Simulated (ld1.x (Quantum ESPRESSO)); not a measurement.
# Hg: generating and testing a PAW potential, part 2 of 2

Task: generate the file, and judge it by its errors in other configurations, its logarithmic derivatives, its ghosts and its cutoff.

ld1.x (Quantum ESPRESSO) 7.5; PBE, scalar-relativistic. Step numbers count through all parts.

## Step 3: Configuration tests

Contents of Hg.test.in:

```
 &input
   title='Hg', zed=80., rel=1, dft='PBE', iswitch=2,
   config='[Xe] 4f14 5d10 6s2 6p0'
 /
 &test
   file_pseudo='Hg.UPF', nconf=8,
   configts(1)='5d10 6s2 6p0',
   configts(2)='5d10 6s1 6p0',
   configts(3)='5d10 6s0 6p0',
   configts(4)='5d9 6s0 6p0',
   configts(5)='5d10 6s0 6p1',
   configts(6)='5d10 6s1.5 6p0',
   configts(7)='5d8 6s0 6p0',
   configts(8)='5d9 6s2 6p1'
 /
```

Launch:

```
$ ld1.x < Hg.test.in > Hg.test.out
```

Hg.test.out, the pseudopotential blocks, each with the warnings that came before it:

```text
     ---------------------- Testing the pseudopotential ----------------------

     Hg
     scalar relativistic calculation

     atomic number is 80.00   valence charge is 12.00
     dft =SLA  PW   PBX  PBC   lsd =0 sic =0 latt =0  beta=0.20 tr2=1.0E-14
     mesh =1279 r(mesh) =  98.78773 xmin = -7.00 dx = 0.01250

     n l     nl             e AE (Ry)        e PS (Ry)    De AE-PS (Ry)
     3 2     5D   1(10.00)       -0.72470       -0.72471        0.00000
     1 0     6S   1( 2.00)       -0.50100       -0.50100        0.00000
     2 1     6P   1( 0.00)       -0.07687       -0.07687        0.00000

     eps = 7.1E-16  iter =  4

     Etot =  -39245.432733 Ry,  -19622.716367 Ha, -533961.314251 eV
     Etotps =  -804.962059 Ry,    -402.481029 Ha,  -10952.066744 eV

     Ekin =     192.378740 Ry,      96.189370 Ha,    2617.446104 eV
     Encl =    -334.944559 Ry,    -167.472279 Ha,   -4557.152878 eV
     Ehrt =      78.240793 Ry,      39.120396 Ha,    1064.520219 eV
     Ecxc =    -740.637033 Ry,    -370.318517 Ha,  -10076.880190 eV
     (Ecc =     -48.631762 Ry,     -24.315881 Ha,    -661.668833 eV)

     ---------------------- End of pseudopotential test ----------------------

     Warning: n=2, l=1 expected 0 nodes, found 1
     ---------------------- Testing the pseudopotential ----------------------

     Hg
     scalar relativistic calculation

     atomic number is 80.00   valence charge is 12.00
     dft =SLA  PW   PBX  PBC   lsd =0 sic =0 latt =0  beta=0.20 tr2=1.0E-14
     mesh =1279 r(mesh) =  98.78773 xmin = -7.00 dx = 0.01250

     n l     nl             e AE (Ry)        e PS (Ry)    De AE-PS (Ry)
     3 2     5D   1(10.00)       -1.38485       -1.40982        0.02497  !
     1 0     6S   1( 1.00)       -1.08135       -1.10526        0.02391  !
     2 1     6P   1( 0.00)       -0.54743       -0.54743        0.00000

     eps = 5.2E-15  iter = 20

     Etot =  -39244.647215 Ry,  -19622.323607 Ha, -533950.626722 eV
     Etotps =  -804.165709 Ry,    -402.082855 Ha,  -10941.231857 eV
     dEtot_ae =       0.785519 Ry
     dEtot_ps =       0.796350 Ry,   Delta E=      -0.010831 Ry

     Ekin =     178.549469 Ry,      89.274734 Ha,    2429.289279 eV
     Encl =    -313.349399 Ry,    -156.674699 Ha,   -4263.335762 eV
     Ehrt =      70.335768 Ry,      35.167884 Ha,     956.966877 eV
     Ecxc =    -739.701547 Ry,    -369.850774 Ha,  -10064.152251 eV
     (Ecc =     -48.631762 Ry,     -24.315881 Ha,    -661.668833 eV)

     ---------------------- End of pseudopotential test ----------------------

     ---------------------- Testing the pseudopotential ----------------------

     Hg
     scalar relativistic calculation

     atomic number is 80.00   valence charge is 12.00
     dft =SLA  PW   PBX  PBC   lsd =0 sic =0 latt =0  beta=0.20 tr2=1.0E-14
     mesh =1279 r(mesh) =  98.78773 xmin = -7.00 dx = 0.01250

     n l     nl             e AE (Ry)        e PS (Ry)    De AE-PS (Ry)
     3 2     5D   1(10.00)       -2.11540       -2.19042        0.07502  !
     1 0     6S   1( 0.00)       -1.71684       -1.78519        0.06835  !
     2 1     6P   1( 0.00)       -1.09195       -1.09195        0.00000

     eps = 4.5E-15  iter = 30

     Etot =  -39243.252559 Ry,  -19621.626280 Ha, -533931.651472 eV
     Etotps =  -802.726417 Ry,    -401.363209 Ha,  -10921.649294 eV
     dEtot_ae =       2.180174 Ry
     dEtot_ps =       2.235641 Ry,   Delta E=      -0.055467 Ry

     Ekin =     164.305492 Ry,      82.152746 Ha,    2235.490096 eV
     Encl =    -290.396745 Ry,    -145.198372 Ha,   -3951.048991 eV
     Ehrt =      62.021831 Ry,      31.010916 Ha,     843.850005 eV
     Ecxc =    -738.656996 Ry,    -369.328498 Ha,  -10049.940405 eV
     (Ecc =     -48.631762 Ry,     -24.315881 Ha,    -661.668833 eV)

     ---------------------- End of pseudopotential test ----------------------

     ---------------------- Testing the pseudopotential ----------------------

     Hg
     scalar relativistic calculation

     atomic number is 80.00   valence charge is 12.00
     dft =SLA  PW   PBX  PBC   lsd =0 sic =0 latt =0  beta=0.20 tr2=1.0E-14
     mesh =1279 r(mesh) =  98.78773 xmin = -7.00 dx = 0.01250

     n l     nl             e AE (Ry)        e PS (Ry)    De AE-PS (Ry)
     3 2     5D   1( 9.00)       -3.12207       -3.27377        0.15170  !
     1 0     6S   1( 0.00)       -2.51028       -2.65339        0.14311  !
     2 1     6P   1( 0.00)       -1.77067       -1.77067        0.00000

     eps = 3.7E-15  iter = 35

     Etot =  -39240.641436 Ry,  -19620.320718 Ha, -533896.125329 eV
     Etotps =  -800.002561 Ry,    -400.001281 Ha,  -10884.589348 eV
     dEtot_ae =       4.791297 Ry
     dEtot_ps =       4.959497 Ry,   Delta E=      -0.168200 Ry

     Ekin =     141.698386 Ry,      70.849193 Ha,    1927.904753 eV
     Encl =    -256.448666 Ry,    -128.224333 Ha,   -3489.161856 eV
     Ehrt =      51.491011 Ry,      25.745506 Ha,     700.570901 eV
     Ecxc =    -736.743292 Ry,    -368.371646 Ha,  -10023.903146 eV
     (Ecc =     -48.631762 Ry,     -24.315881 Ha,    -661.668833 eV)

     ---------------------- End of pseudopotential test ----------------------

     ---------------------- Testing the pseudopotential ----------------------

     Hg
     scalar relativistic calculation

     atomic number is 80.00   valence charge is 12.00
     dft =SLA  PW   PBX  PBC   lsd =0 sic =0 latt =0  beta=0.20 tr2=1.0E-14
     mesh =1279 r(mesh) =  98.78773 xmin = -7.00 dx = 0.01250

     n l     nl             e AE (Ry)        e PS (Ry)    De AE-PS (Ry)
     3 2     5D   1(10.00)       -1.51465       -1.50883       -0.00582  !
     1 0     6S   1( 0.00)       -1.17228       -1.16374       -0.00855  !
     2 1     6P   1( 1.00)       -0.61591       -0.59127       -0.02464  !

     eps = 3.0E-15  iter = 33

     Etot =  -39244.102581 Ry,  -19622.051290 Ha, -533943.216602 eV
     Etotps =  -803.636493 Ry,    -401.818246 Ha,  -10934.031503 eV
     dEtot_ae =       1.330153 Ry
     dEtot_ps =       1.325566 Ry,   Delta E=       0.004587 Ry

     Ekin =     204.239829 Ry,     102.119914 Ha,    2778.824434 eV
     Encl =    -336.690034 Ry,    -168.345017 Ha,   -4580.901283 eV
     Ehrt =      69.244351 Ry,      34.622175 Ha,     942.117385 eV
     Ecxc =    -740.430638 Ry,    -370.215319 Ha,  -10074.072039 eV
     (Ecc =     -48.631762 Ry,     -24.315881 Ha,    -661.668833 eV)

     ---------------------- End of pseudopotential test ----------------------

     ---------------------- Testing the pseudopotential ----------------------

     Hg
     scalar relativistic calculation

     atomic number is 80.00   valence charge is 12.00
     dft =SLA  PW   PBX  PBC   lsd =0 sic =0 latt =0  beta=0.20 tr2=1.0E-14
     mesh =1279 r(mesh) =  98.78773 xmin = -7.00 dx = 0.01250

     n l     nl             e AE (Ry)        e PS (Ry)    De AE-PS (Ry)
     3 2     5D   1(10.00)       -1.04467       -1.05422        0.00956  !
     1 0     6S   1( 1.50)       -0.78314       -0.79298        0.00984  !
     2 1     6P   1( 0.00)       -0.29976       -0.29976        0.00000

     eps = 7.2E-15  iter = 17

     Etot =  -39245.112551 Ry,  -19622.556276 Ha, -533956.957948 eV
     Etotps =  -804.639455 Ry,    -402.319727 Ha,  -10947.677494 eV
     dEtot_ae =       0.320182 Ry
     dEtot_ps =       0.322604 Ry,   Delta E=      -0.002422 Ry

     Ekin =     185.212356 Ry,      92.606178 Ha,    2519.942482 eV
     Encl =    -324.039391 Ry,    -162.019696 Ha,   -4408.780520 eV
     Ehrt =      74.361952 Ry,      37.180976 Ha,    1011.745896 eV
     Ecxc =    -740.174371 Ry,    -370.087186 Ha,  -10070.585352 eV
     (Ecc =     -48.631762 Ry,     -24.315881 Ha,    -661.668833 eV)

     ---------------------- End of pseudopotential test ----------------------

     ---------------------- Testing the pseudopotential ----------------------

     Hg
     scalar relativistic calculation

     atomic number is 80.00   valence charge is 12.00
     dft =SLA  PW   PBX  PBC   lsd =0 sic =0 latt =0  beta=0.20 tr2=1.0E-14
     mesh =1279 r(mesh) =  98.78773 xmin = -7.00 dx = 0.01250

     n l     nl             e AE (Ry)        e PS (Ry)    De AE-PS (Ry)
     3 2     5D   1( 8.00)       -4.20591       -4.44408        0.23817  !
     1 0     6S   1( 0.00)       -3.36327       -3.59743        0.23415  !
     2 1     6P   1( 0.00)       -2.51656       -2.51656        0.00000

     eps = 9.2E-15  iter = 18

     Etot =  -39236.984425 Ry,  -19618.492212 Ha, -533846.369154 eV
     Etotps =  -796.150038 Ry,    -398.075019 Ha,  -10832.173101 eV
     dEtot_ae =       8.448309 Ry
     dEtot_ps =       8.812020 Ry,   Delta E=      -0.363711 Ry

     Ekin =     117.561136 Ry,      58.780568 Ha,    1599.500737 eV
     Encl =    -220.371698 Ry,    -110.185849 Ha,   -2998.309700 eV
     Ehrt =      41.301965 Ry,      20.650982 Ha,     561.941861 eV
     Ecxc =    -734.641441 Ry,    -367.320720 Ha,   -9995.306000 eV
     (Ecc =     -48.631762 Ry,     -24.315881 Ha,    -661.668833 eV)

     ---------------------- End of pseudopotential test ----------------------

     BEWARE! Errors in PS-KS equations
     Warning: n=1, l=0 expected 0 nodes, found 1
     ---------------------- Testing the pseudopotential ----------------------

     Hg
     scalar relativistic calculation

     atomic number is 80.00   valence charge is 12.00
     dft =SLA  PW   PBX  PBC   lsd =0 sic =0 latt =0  beta=0.20 tr2=1.0E-14
     mesh =1279 r(mesh) =  98.78773 xmin = -7.00 dx = 0.01250

     n l     nl             e AE (Ry)        e PS (Ry)    De AE-PS (Ry)
     3 2     5D   1( 9.00)       -1.05159       -1.60617        0.55458  !
     1 0     6S   1( 2.00)       -0.68137       -1.19580        0.51443  !
     2 1     6P   1( 1.00)       -0.17516       -0.17516        0.00000

     eps = 6.3E-15  iter = 43

     Etot =  -39244.670417 Ry,  -19622.335208 Ha, -533950.942405 eV
     Etotps =  -803.984157 Ry,    -401.992078 Ha,  -10938.761712 eV
     dEtot_ae =       0.762317 Ry
     dEtot_ps =       0.977902 Ry,   Delta E=      -0.215585 Ry

     Ekin =     173.210911 Ry,      86.605456 Ha,    2356.654501 eV
     Encl =    -306.378553 Ry,    -153.189276 Ha,   -4168.492569 eV
     Ehrt =      68.289711 Ry,      34.144856 Ha,     929.128856 eV
     Ecxc =    -739.106226 Ry,    -369.553113 Ha,  -10056.052499 eV
     (Ecc =     -48.631762 Ry,     -24.315881 Ha,    -661.668833 eV)

     ---------------------- End of pseudopotential test ----------------------
```

1 test gave no usable energy difference (5d9 6s2 6p1).

The tests as a table, with energies relative to 5d10 6s2 6p0. A star marks tests that logged a warning.

```tsv
valence configuration	charge	ΔE all-electron (eV)	error AE − PS (meV)
5d10 6s1 6p0 *	+1	10.688	-147
5d10 6s0 6p0	+2	29.663	-755
5d9 6s0 6p0	+3	65.189	-2288
5d10 6s0 6p1	+1	18.098	+62
5d10 6s1.5 6p0	+0.5	4.356	-33
5d8 6s0 6p0	+4	114.945	-4949
```

## Step 4: Scattering by logarithmic derivatives

Taken from the files of the generation run. The phase is arctan(r·u′/u) with u = r·R, unwrapped, with energies in Ry. A pole is an energy at which the radial function vanishes at the test radius. The pseudo phase is shifted by a multiple of π to meet the all-electron one at the reference energy. Levels narrower than the energy grid can be missing from the poles. Left out: d, where the overlap operator is not positive , so their phases aren't trusted. The last column is the largest difference on the grid between −1 and +1 Ry.

| channel | radius (bohr) | reference (Ry) | poles AE | poles PS | window around the reference with phases within 0.05 rad (Ry) | largest difference near zero (rad) |
| --- | --- | --- | --- | --- | --- | --- |
| s | 4.10 | -0.50 | -0.31, 2.56 | -0.31, 2.54 | below 4.2 | 0.002 |
| p | 4.10 | -0.08 | 0.47, 3.56 | 0.47, 3.43 | below 1.6 | 0.000 |

Phases (rad) along the scan:

```tsv
E (Ry)	s AE	s PS	p AE	p PS
-3.00	1.422	1.422	1.426	1.426
-2.52	1.406	1.406	1.412	1.411
-2.04	1.383	1.383	1.392	1.391
-1.56	1.345	1.345	1.362	1.362
-1.08	1.255	1.255	1.309	1.309
-0.60	-0.107	-0.107	1.174	1.173
-0.12	-1.695	-1.695	-0.071	-0.071
0.36	-1.906	-1.906	-1.512	-1.512
0.84	-2.637	-2.639	-1.706	-1.706
1.32	-4.294	-4.295	-1.926	-1.930
1.80	-4.577	-4.578	-3.218	-3.340
2.28	-4.676	-4.676	-4.421	-4.452
2.76	-4.737	-4.738	-4.603	-4.620
3.24	-4.793	-4.795	-4.678	-4.692
3.72	-4.870	-4.878	-4.728	-4.741
4.20	-5.061	-5.109	-4.774	-4.784
4.68	-6.525	-6.940	-4.834	-4.835
```

## Step 5: Plane-wave convergence, by spherical Bessel functions

This step uses the generator's waves and projectors in a separate script. Basis: spherical Bessel functions vanishing at 20 bohr, q² up to the cutoff; potential fixed at the reference.

No cutoffs are read. The overlap operator is not positive in d (lowest eigenvalue -8.813), so the test is not defined there. Ghost test: ghost states, bound below the all-electron valence or empty levels of the same l: p at -137.1 eV, s at -115.3 eV (d not tested).

## Step 6: Results

What follows sums up all 2 parts.

```
                                                quantity                                         value
                                                 cutoffs                                not determined
                                            bound ghosts              p at -137.07 eV, s at -115.29 eV
                            largest test error (AE − PS)  -4949 meV, for 5d8 6s0 6p0 (1 test unsolved)
largest phase difference near zero energy, channels read                                     0.002 rad
         lowest eigenvalue of the overlap (Bessel basis)                                    -8.813 (d)
```

A bound ghost (p, s) makes it unfit for use: electrons can fall into a state that the atom doesn't have. Close by lies the frozen 5s level (-118.2 eV). The overlap operator is not positive definite in d, so a plane-wave run would break down once the basis is large enough. By total energies transferability is poor: the largest error is 4949 meV on 114.9 eV, for 5d8 6s0 6p0. That test lies far up in energy; among those under 40 eV, nearer to bonding, the largest error is 755 meV. Of the tests 1 gave no usable energy difference, which is a warning in itself. No cutoffs are read. Near zero energy the phases of the channels with partial waves that could be evaluated agree within 0.002 rad. These are tests on the free atom; a crystal test is still owed.

Time and hardware: the run behind this needed 2.5 s (wall time) on one thread of Arm Neoverse V2. The machine was shared with other jobs, which can slow a run.
